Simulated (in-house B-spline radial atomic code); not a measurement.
**Bh²⁷⁺: excited configurations**

Wanted: excitation energies of Bh²⁷⁺ as differences of total energies (ΔSCF).

Method: Dirac-Hartree-Fock, average of configuration, Fermi nucleus, basis-set limit. Code: in-house B-spline radial atomic code version 1.

## 1. What is computed

```
element       : bohrium (Z = 107)
charge        : +27
electrons     : 80
configuration : [Xe] 4f14 5d10 5f1 6s1
Hamiltonian   : Dirac-Coulomb
nucleus       : Fermi, rms radius 5.973 fm
```

The outer shells:

[Xe] 4f14 5d10 5f1 6s1
```
[Xe] core
4f [↑↓][↑↓][↑↓][↑↓][↑↓][↑↓][↑↓]
5d [↑↓][↑↓][↑↓][↑↓][↑↓]
5f [↑ ][  ][  ][  ][  ][  ][  ]
6s [↑ ]
```

The boxes only draw the lowest term's filling; these runs average over all states of the configuration.

The configuration is taken from the isoelectronic series, and need not be the lowest at this charge.

Input settings:

```ini
Z = 107
electrons = 80.0
configuration = [Xe] 4f14 5d10 5f1 6s1
hamiltonian = dirac
method = hf
spin_polarised = False
nucleus = fermi
rms_radius = 5.973322202599964
mass_number = 270
atomic_mass = 270.133366
speed_of_light = 137.035999084
```

From the earlier run of the reference: total energy -41490.444341 hartree. Levels, eight at most:

| orbital | occupation | energy (eV) | <r> (bohr) |
| --- | --- | --- | --- |
| 5s1/2 | 2 | -1332.52 | 0.4882 |
| 5p1/2 | 2 | -1228.11 | 0.4963 |
| 5p3/2 | 4 | -1057.38 | 0.5631 |
| 5d3/2 | 4 | -896.77 | 0.5859 |
| 5d5/2 | 6 | -869.40 | 0.6050 |
| 5f5/2 | 0.428571 | -687.64 | 0.6469 |
| 5f7/2 | 0.571429 | -681.34 | 0.6554 |
| 6s1/2 | 1 | -678.80 | 0.8634 |

## 2. [Xe] 4f14 5d10 6s1 9s1

Changes to the settings of step 1:

```diff
@@ -2,3 +2,3 @@
 electrons = 80.0
-configuration = [Xe] 4f14 5d10 5f1 6s1
+configuration = [Xe] 4f14 5d10 6s1 9s1
 hamiltonian = dirac
```

The program writes no log. Results of the run, from its result record (rounded, main fields):

```text
status: converged
iterations: 11
energy [hartree]: {"total": -41473.2977799, "kinetic": 56481.4233281, "nuclear": -110090.942618, "coulomb": 12722.8994569, "exact_exchange": -586.677947309}
breit [hartree]: {"gaunt": 73.99764, "retardation": -7.590464, "frequency_dependence": -2.075794}
qed [hartree]: {"self_energy": 68.25779, "uehling": -22.21214, "wichmann_kroll": 1.363627}
recoil [hartree]: 0.04330413
total_with_corrections [hartree]: -41361.5138171
orbitals [hartree, bohr; first row names the columns]:
  - ["name", "occ", "eps", "<r>"]
  - ["1s1/2", 2.0, -6284.1082, 0.010697]
  - ["2s1/2", 2.0, -1279.4511, 0.043932]
  - ["2p1/2", 2.0, -1241.5218, 0.034606]
  - ["2p3/2", 4.0, -932.99918, 0.047079]
  - ["3s1/2", 2.0, -362.53377, 0.11561]
  - ["3p1/2", 2.0, -344.84892, 0.10749]
  - ["3p3/2", 4.0, -270.40338, 0.1296]
  - ["3d3/2", 4.0, -243.39138, 0.1109]
  - ["3d5/2", 6.0, -230.04153, 0.11706]
  - ["4s1/2", 2.0, -122.19308, 0.24785]
  - ["4p1/2", 2.0, -113.75115, 0.24398]
  - ["4p3/2", 4.0, -92.546961, 0.28352]
  - ["4d3/2", 4.0, -79.470418, 0.27534]
  - ["4d5/2", 6.0, -75.851319, 0.28622]
  - ["5s1/2", 2.0, -49.920873, 0.48702]
  - ["5p1/2", 2.0, -46.069778, 0.49486]
  - ["5p3/2", 4.0, -39.743476, 0.5609]
  - ["4f5/2", 6.0, -58.67729, 0.26619]
  - ["4f7/2", 8.0, -57.640309, 0.27126]
  - ["5d3/2", 4.0, -33.806428, 0.58276]
  - ["5d5/2", 6.0, -32.78727, 0.60151]
  - ["6s1/2", 1.0, -25.540217, 0.85576]
  - ["9s1/2", 1.0, -8.0268151, 2.6545]
sum_r [bohr^k]: {"-1": 1029.444, "1": 24.8387, "2": 18.11689}
energy_minus_base [hartree]: 17.1465616
energy_minus_base_with_corrections [hartree]: 17.1583193
```

Wall time 1.3 s (1 thread, shared host).

energy_minus_base is the energy less that of the reference run.

## 3. [Xe] 4f13 5d10 5f1 6s1 6p1

Changes to the settings of step 2:

```diff
@@ -2,3 +2,3 @@
 electrons = 80.0
-configuration = [Xe] 4f14 5d10 6s1 9s1
+configuration = [Xe] 4f13 5d10 5f1 6s1 6p1
 hamiltonian = dirac
```

Main fields:

```text
status: converged
iterations: 9
energy [hartree]: {"total": -41455.8521351, "kinetic": 56470.3290355, "nuclear": -110037.982191, "coulomb": 12694.2498652, "exact_exchange": -582.448844563}
breit [hartree]: {"gaunt": 74.01051, "retardation": -7.595013, "frequency_dependence": -2.07875}
qed [hartree]: {"self_energy": 68.26764, "uehling": -22.21337, "wichmann_kroll": 1.363733}
recoil [hartree]: 0.04331124
total_with_corrections [hartree]: -41344.0540704
orbitals [hartree, bohr; first row names the columns]:
  - ["name", "occ", "eps", "<r>"]
  - ["1s1/2", 2.0, -6284.6332, 0.010697]
  - ["2s1/2", 2.0, -1280.0813, 0.043934]
  - ["2p1/2", 2.0, -1242.1306, 0.034608]
  - ["2p3/2", 4.0, -933.64193, 0.047082]
  - ["3s1/2", 2.0, -363.25036, 0.1156]
  - ["3p1/2", 2.0, -345.56256, 0.10748]
  - ["3p3/2", 4.0, -271.10388, 0.12957]
  - ["3d3/2", 4.0, -244.08768, 0.11087]
  - ["3d5/2", 6.0, -230.73827, 0.11703]
  - ["4s1/2", 2.0, -122.61243, 0.24738]
  - ["4p1/2", 2.0, -114.17268, 0.24344]
  - ["4p3/2", 4.0, -92.842881, 0.28269]
  - ["4d3/2", 4.0, -79.761426, 0.27434]
  - ["4d5/2", 6.0, -76.111692, 0.28511]
  - ["5s1/2", 2.0, -49.776012, 0.4847]
  - ["5p1/2", 2.0, -45.921422, 0.49226]
  - ["5p3/2", 4.0, -39.511043, 0.5582]
  - ["4f5/2", 5.5714, -59.089908, 0.26452]
  - ["4f7/2", 7.4286, -58.040736, 0.2695]
  - ["5d3/2", 4.0, -33.56514, 0.57969]
  - ["5d5/2", 6.0, -32.528969, 0.59837]
  - ["5f5/2", 0.42857, -25.79894, 0.6365]
  - ["5f7/2", 0.57143, -25.554737, 0.64483]
  - ["6s1/2", 1.0, -25.319282, 0.85637]
  - ["6p1/2", 0.33333, -23.639889, 0.8839]
  - ["6p3/2", 0.66667, -21.310298, 0.98081]
sum_r [bohr^k]: {"-1": 1028.949, "1": 23.41488, "2": 11.59029}
energy_minus_base [hartree]: 34.5922063
energy_minus_base_with_corrections [hartree]: 34.618066
```

It took 1.4 s on 1 thread, shared host.

Radial density 4πr²n(r) and radial functions P(r) = rR(r):

```csv
r (bohr),4πr²n,5f7/2,6s1/2,6p3/2
0.00123,68.25,0.0000,0.1763,0.0055
0.00186,100.9,0.0000,0.2072,0.0113
0.00283,139.4,0.0000,0.2291,0.0232
0.00429,172.7,0.0000,0.2262,0.0459
0.00652,185.4,0.0001,0.1759,0.0873
0.00989,170.8,0.0004,0.0558,0.1545
0.0150,157.3,0.0020,-0.1310,0.2441
0.0228,187.0,0.0086,-0.3063,0.3157
0.0347,214.9,0.0335,-0.2807,0.2631
0.0526,181.1,0.1130,0.0838,-0.0219
0.0799,204.2,0.3149,0.4582,-0.3891
0.121,185.7,0.6547,0.0879,-0.2553
0.184,145.8,0.8639,-0.6218,0.4583
0.280,137.4,0.3387,0.0900,0.2884
0.425,61.13,-0.8793,0.8423,-0.7746
0.645,40.04,-1.4282,-0.6915,0.0334
0.980,7.231,-0.7148,-1.2622,1.2941
1.49,0.3263,-0.0967,-0.2828,0.5223
2.26,0.0006249,-0.0020,-0.0079,0.0277
3.43,6.267e-09,0.0000,0.0000,0.0001
```

On the record's full grid the radial density has clear maxima near r = 0.0065, 0.035, 0.099, 0.23 bohr.

X-ray form factor of the spherical density:

```csv
sinθ/λ (1/Å),f (electrons)
0,80.000
0.1,79.156
0.2,76.736
0.3,73.050
0.4,68.521
0.6,58.630
0.8,49.601
1,42.363
1.4,32.408
1.8,25.670
2.5,17.752
4,11.396
6,6.769
```

## 4. [Xe] 4f13 5d10 5f1 6s1 8f1

Changes to the settings of step 3:

```diff
@@ -2,3 +2,3 @@
 electrons = 80.0
-configuration = [Xe] 4f13 5d10 5f1 6s1 6p1
+configuration = [Xe] 4f13 5d10 5f1 6s1 8f1
 hamiltonian = dirac
```

Main fields:

```text
status: converged
iterations: 13
energy [hartree]: {"total": -41441.5833235, "kinetic": 56452.6878307, "nuclear": -109956.37224, "coulomb": 12644.0600975, "exact_exchange": -581.959011776}
breit [hartree]: {"gaunt": 73.98056, "retardation": -7.590633, "frequency_dependence": -2.07723}
qed [hartree]: {"self_energy": 68.26312, "uehling": -22.21278, "wichmann_kroll": 1.363677}
recoil [hartree]: 0.04331182
total_with_corrections [hartree]: -41329.8133025
orbitals [hartree, bohr; first row names the columns]:
  - ["name", "occ", "eps", "<r>"]
  - ["1s1/2", 2.0, -6285.3795, 0.010697]
  - ["2s1/2", 2.0, -1280.7805, 0.043934]
  - ["2p1/2", 2.0, -1242.8372, 0.034607]
  - ["2p3/2", 4.0, -934.33629, 0.047081]
  - ["3s1/2", 2.0, -363.91134, 0.1156]
  - ["3p1/2", 2.0, -346.22453, 0.10748]
  - ["3p3/2", 4.0, -271.76054, 0.12956]
  - ["3d3/2", 4.0, -244.75196, 0.11086]
  - ["3d5/2", 6.0, -231.40069, 0.11702]
  - ["4s1/2", 2.0, -123.24556, 0.24735]
  - ["4p1/2", 2.0, -114.80503, 0.24342]
  - ["4p3/2", 4.0, -93.469048, 0.28265]
  - ["4d3/2", 4.0, -80.393352, 0.27427]
  - ["4d5/2", 6.0, -76.741906, 0.28504]
  - ["5s1/2", 2.0, -50.356835, 0.48445]
  - ["5p1/2", 2.0, -46.499005, 0.49195]
  - ["5p3/2", 4.0, -40.074169, 0.55747]
  - ["4f5/2", 5.5714, -59.724262, 0.26442]
  - ["4f7/2", 7.4286, -58.674468, 0.2694]
  - ["5d3/2", 4.0, -34.128247, 0.57837]
  - ["5d5/2", 6.0, -33.088922, 0.59699]
  - ["5f5/2", 0.42857, -26.251267, 0.63642]
  - ["5f7/2", 0.57143, -26.003146, 0.64492]
  - ["6s1/2", 1.0, -25.718626, 0.85192]
  - ["8f5/2", 0.42857, -7.9336522, 2.4837]
  - ["8f7/2", 0.57143, -7.9003822, 2.4958]
sum_r [bohr^k]: {"-1": 1028.186, "1": 24.93258, "2": 17.52945}
energy_minus_base [hartree]: 48.861018
energy_minus_base_with_corrections [hartree]: 48.8588339
```

It took 1.9 s on 1 thread, shared host.

## 5. [Xe] 4f14 5d9 5f1 6s1 6p1

Changes to the settings of step 4:

```diff
@@ -2,3 +2,3 @@
 electrons = 80.0
-configuration = [Xe] 4f13 5d10 5f1 6s1 8f1
+configuration = [Xe] 4f14 5d9 5f1 6s1 6p1
 hamiltonian = dirac
```

Main fields:

```text
status: converged
iterations: 9
energy [hartree]: {"total": -41480.1176357, "kinetic": 56488.9510684, "nuclear": -110150.764668, "coulomb": 12767.0008587, "exact_exchange": -585.304894635}
breit [hartree]: {"gaunt": 73.99608, "retardation": -7.590372, "frequency_dependence": -2.077157}
qed [hartree]: {"self_energy": 68.2562, "uehling": -22.21114, "wichmann_kroll": 1.363596}
recoil [hartree]: 0.04329114
total_with_corrections [hartree]: -41368.3371367
orbitals [hartree, bohr; first row names the columns]:
  - ["name", "occ", "eps", "<r>"]
  - ["1s1/2", 2.0, -6283.5518, 0.010697]
  - ["2s1/2", 2.0, -1278.8994, 0.043932]
  - ["2p1/2", 2.0, -1240.9766, 0.034605]
  - ["2p3/2", 4.0, -932.4463, 0.047078]
  - ["3s1/2", 2.0, -361.9322, 0.11561]
  - ["3p1/2", 2.0, -344.2551, 0.10749]
  - ["3p3/2", 4.0, -269.80403, 0.12959]
  - ["3d3/2", 4.0, -242.79501, 0.1109]
  - ["3d5/2", 6.0, -229.44254, 0.11707]
  - ["4s1/2", 2.0, -121.60025, 0.24789]
  - ["4p1/2", 2.0, -113.15952, 0.24401]
  - ["4p3/2", 4.0, -91.964724, 0.28355]
  - ["4d3/2", 4.0, -78.876452, 0.27574]
  - ["4d5/2", 6.0, -75.259027, 0.28667]
  - ["5s1/2", 2.0, -49.338303, 0.48701]
  - ["5p1/2", 2.0, -45.478308, 0.49485]
  - ["5p3/2", 4.0, -39.155724, 0.5614]
  - ["4f5/2", 6.0, -58.09181, 0.26625]
  - ["4f7/2", 8.0, -57.055573, 0.27133]
  - ["5d3/2", 3.6, -33.284273, 0.58343]
  - ["5d5/2", 5.4, -32.268405, 0.60214]
  - ["5f5/2", 0.42857, -25.541602, 0.64287]
  - ["5f7/2", 0.57143, -25.303812, 0.65116]
  - ["6s1/2", 1.0, -25.199879, 0.86011]
  - ["6p1/2", 0.33333, -23.525845, 0.888]
  - ["6p3/2", 0.66667, -21.217021, 0.98484]
sum_r [bohr^k]: {"-1": 1030.003, "1": 23.20796, "2": 11.40769}
energy_minus_base [hartree]: 10.3267058
energy_minus_base_with_corrections [hartree]: 10.3349997
```

Wall time 1.4 s (1 thread, shared host).

## 6. Run with [Xe] 4f14 5d9 5f1 6s1 8p1

Changes to the settings of step 5:

```diff
@@ -2,3 +2,3 @@
 electrons = 80.0
-configuration = [Xe] 4f14 5d9 5f1 6s1 6p1
+configuration = [Xe] 4f14 5d9 5f1 6s1 8p1
 hamiltonian = dirac
```

Main fields:

```text
status: converged
iterations: 9
energy [hartree]: {"total": -41468.0605951, "kinetic": 56474.6408107, "nuclear": -110080.410989, "coulomb": 12722.5692211, "exact_exchange": -584.859637825}
breit [hartree]: {"gaunt": 73.97468, "retardation": -7.587199, "frequency_dependence": -2.076152}
qed [hartree]: {"self_energy": 68.25347, "uehling": -22.21084, "wichmann_kroll": 1.363563}
recoil [hartree]: 0.04329299
total_with_corrections [hartree]: -41356.2997782
orbitals [hartree, bohr; first row names the columns]:
  - ["name", "occ", "eps", "<r>"]
  - ["1s1/2", 2.0, -6284.199, 0.010697]
  - ["2s1/2", 2.0, -1279.5154, 0.043931]
  - ["2p1/2", 2.0, -1241.5972, 0.034605]
  - ["2p3/2", 4.0, -933.05912, 0.047077]
  - ["3s1/2", 2.0, -362.52182, 0.11561]
  - ["3p1/2", 2.0, -344.84533, 0.10748]
  - ["3p3/2", 4.0, -270.38979, 0.12959]
  - ["3d3/2", 4.0, -243.38663, 0.11089]
  - ["3d5/2", 6.0, -230.03274, 0.11706]
  - ["4s1/2", 2.0, -122.1633, 0.24786]
  - ["4p1/2", 2.0, -113.72196, 0.24399]
  - ["4p3/2", 4.0, -92.520595, 0.28351]
  - ["4d3/2", 4.0, -79.436843, 0.27567]
  - ["4d5/2", 6.0, -75.817661, 0.28659]
  - ["5s1/2", 2.0, -49.848957, 0.48674]
  - ["5p1/2", 2.0, -45.985584, 0.49451]
  - ["5p3/2", 4.0, -39.648747, 0.56063]
  - ["4f5/2", 6.0, -58.654389, 0.26615]
  - ["4f7/2", 8.0, -57.617457, 0.27122]
  - ["5d3/2", 3.6, -33.775761, 0.58211]
  - ["5d5/2", 5.4, -32.756847, 0.60076]
  - ["5f5/2", 0.42857, -26.019858, 0.6403]
  - ["5f7/2", 0.57143, -25.78142, 0.64854]
  - ["6s1/2", 1.0, -25.533745, 0.85559]
  - ["8p1/2", 0.33333, -10.360594, 2.0122]
  - ["8p3/2", 0.66667, -9.7019832, 2.1499]
sum_r [bohr^k]: {"-1": 1029.345, "1": 24.33319, "2": 15.28439}
energy_minus_base [hartree]: 22.3837463
energy_minus_base_with_corrections [hartree]: 22.3723582
```

Run time: 1.5 s. Hardware: 1 thread, shared host.

## 7. All configurations in order

| net move | configuration | energy above the reference (eV) | with Breit, QED, recoil (eV) | largest <r> (bohr) |
| --- | --- | --- | --- | --- |
| 5d → 6p | [Xe] 4f14 5d9 5f1 6s1 6p1 | 281.00 | 281.23 | 0.985 |
| 5f → 9s | [Xe] 4f14 5d10 6s1 9s1 | 466.58 | 466.90 | 2.65 |
| 5d → 8p | [Xe] 4f14 5d9 5f1 6s1 8p1 | 609.09 | 608.78 | 2.15 |
| 4f → 6p | [Xe] 4f13 5d10 5f1 6s1 6p1 | 941.30 | 942.01 | 0.981 |
| 4f → 8f | [Xe] 4f13 5d10 5f1 6s1 8f1 | 1329.58 | 1329.52 | 2.50 |

Quantum defects of the promoted electron, δ = n − ζ/√(−2ε) with ζ = 28 and ε its orbital energy in hartree:

| promotion | δ |
| --- | --- |
| 5f → 9s | 2.012 |
| 5d → 8p | 1.714 |
| 4f → 8f | 0.962 |

What this shows: The energies run from 281.00 eV (5d → 6p) to 1329.58 eV (4f → 8f). 2 of them lie above the ionisation threshold that Koopmans' theorem gives (678.80 eV), where such states can decay by emitting an electron. Two partly filled shells share a symmetry and can mix in the average, which may lower the energy, for: 5f → 9s; 4f → 6p; 4f → 8f. These are averages over configurations, without correlation, not spectroscopic levels.
